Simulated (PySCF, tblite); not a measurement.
# C7H12BPS: geometry, infrared bands and NMR shifts

Aim: predict the infrared bands and NMR shifts of C7H12BPS (`[BH3-][P@@H+](C(=C)C)c1cccs1`).

Programs: tblite 0.8.0 and PySCF 2.14.0, with density-fitted response routines of our own. Each step states its level of theory. These are calculated values for one molecule in the gas phase, unless marked as measured. Atoms are numbered from 0 throughout.

### 1 The starting structure

22 atoms, charge 0, multiplicity 1; geometry from: force field or distance geometry start.

Bonds of the start (Å): B0–P1 1.91, P1–C2 1.79, C2–C3 1.33, C2–C4 1.51, P1–C5 1.79, C5–C6 1.39, C6–C7 1.41, C7–C8 1.39, C8–S9 1.69, S9–C5 1.67, B0–H10 1.18, B0–H11 1.20, B0–H12 1.20, P1–H13 1.40, C3–H14 1.09, C3–H15 1.10, C4–H16 1.11, C4–H17 1.11, C4–H18 1.12, C6–H19 1.09, C7–H20 1.08, C8–H21 1.08.

### 2 Relaxing the molecule with GFN2-xTB

Job settings and geometry (Å):

```
{"job": {"kind": "relax", "xc": "GFN2-xTB", "basis": "xTB"}, "charge": 0, "multiplicity": 1}
B     -0.301400    -2.427300    -0.314400
P     -0.384300    -0.593000    -0.824200
C     -1.674000     0.244100     0.094700
C     -1.630900     0.329600     1.417800
C     -2.826300     0.874100    -0.645900
C      1.183300     0.200800    -0.500700
C      1.990700     0.011300     0.612800
C      3.121400     0.845100     0.632100
C      3.191900     1.692200    -0.464500
S      1.843200     1.417900    -1.441900
H      0.611200    -2.949500    -0.854100
H     -1.323600    -2.966300    -0.640800
H     -0.186200    -2.509200     0.877300
H     -0.637500    -0.536400    -2.198800
H     -0.812100    -0.116400     1.979300
H     -2.411800     0.833300     1.997400
H     -2.715500     0.730300    -1.744500
H     -3.784400     0.411800    -0.328900
H     -2.854000     1.969900    -0.441600
H      1.773700    -0.701700     1.407200
H      3.850500     0.833500     1.422400
H      3.965600     2.425300    -0.645700
```

Started as:

```sh
> OMP_NUM_THREADS=1 python probes_run.py task.json out
```

This one command runs all jobs of the session in turn.

**Question.** This job is followed by: GFN2-xTB harmonic vibrations, gas phase; GIAO PBE0/pcSseg-1 NMR shielding, non-relativistic, gas phase. Predict these results of the whole session: strongest single infrared mode (GFN2-xTB); zero-point energy (GFN2-xTB); ¹³C shifts against TMS (PBE0/pcSseg-1); ¹H shifts against TMS (PBE0/pcSseg-1, means over atoms taken as alike); ¹¹B shifts against BF3·OEt2 (PBE0/pcSseg-1); ³¹P shifts against H3PO4 (PBE0/pcSseg-1); ³³S shifts against CS2 (PBE0/pcSseg-1); surface potential, least and greatest.

As calculated:

| quantity | value |
| --- | --- |
| strongest single infrared mode (GFN2-xTB) | 2239 cm⁻¹, 214 km/mol |
| zero-point energy (GFN2-xTB) | 102.9 kcal/mol |
| ¹³C shifts against TMS (PBE0/pcSseg-1) | 153.1, 146.5, 144.3, 140.8, 135.4, 131.3, 25.6 ppm |
| ¹H shifts against TMS (PBE0/pcSseg-1, means over atoms taken as alike) | 8.05, 7.69, 7.25, 6.15, 5.85, 5.36, 2.24, 1.11 ppm |
| ¹¹B shifts against BF3·OEt2 (PBE0/pcSseg-1) | -50.8 ppm |
| ³¹P shifts against H3PO4 (PBE0/pcSseg-1) | -33.3 ppm |
| ³³S shifts against CS2 (PBE0/pcSseg-1) | 256 ppm |
| surface potential, least and greatest | -1.38 V and 1.31 V |

What this shows: Relaxing lowered the energy by 0.618 eV in 127 steps; the close pair that moved most is C5–S9, from 1.674 to 1.740 Å. No mode is imaginary among the 60: a minimum at this level. The strongest single mode, at 2239 cm⁻¹, moves mainly H13. GFN2-xTB is a fitted tight-binding method: band positions and strengths are rough. Its intensities can rank the bands wrongly. At PBE0/pcSseg-1: Shielding is most anisotropic at S9 (span 278 ppm, paramagnetic term -811 ppm). NICS(1)zz of -26 ppm above the planar ring from C5 marks a diatropic (aromatic) ring current. At PBE0/pcSseg-1, counted by nearest atom on the grid, the HOMO lies on C5, C8 about 22 % each; C7 16 %, the LUMO on C5, C8 about 19 % each; S9 17 %.

Time and hardware: one of the runs behind this, the PBE0/pcSseg-1 NMR shielding run (22 atoms in its input), took 2.8 min (wall time) on one thread (processor not recorded).
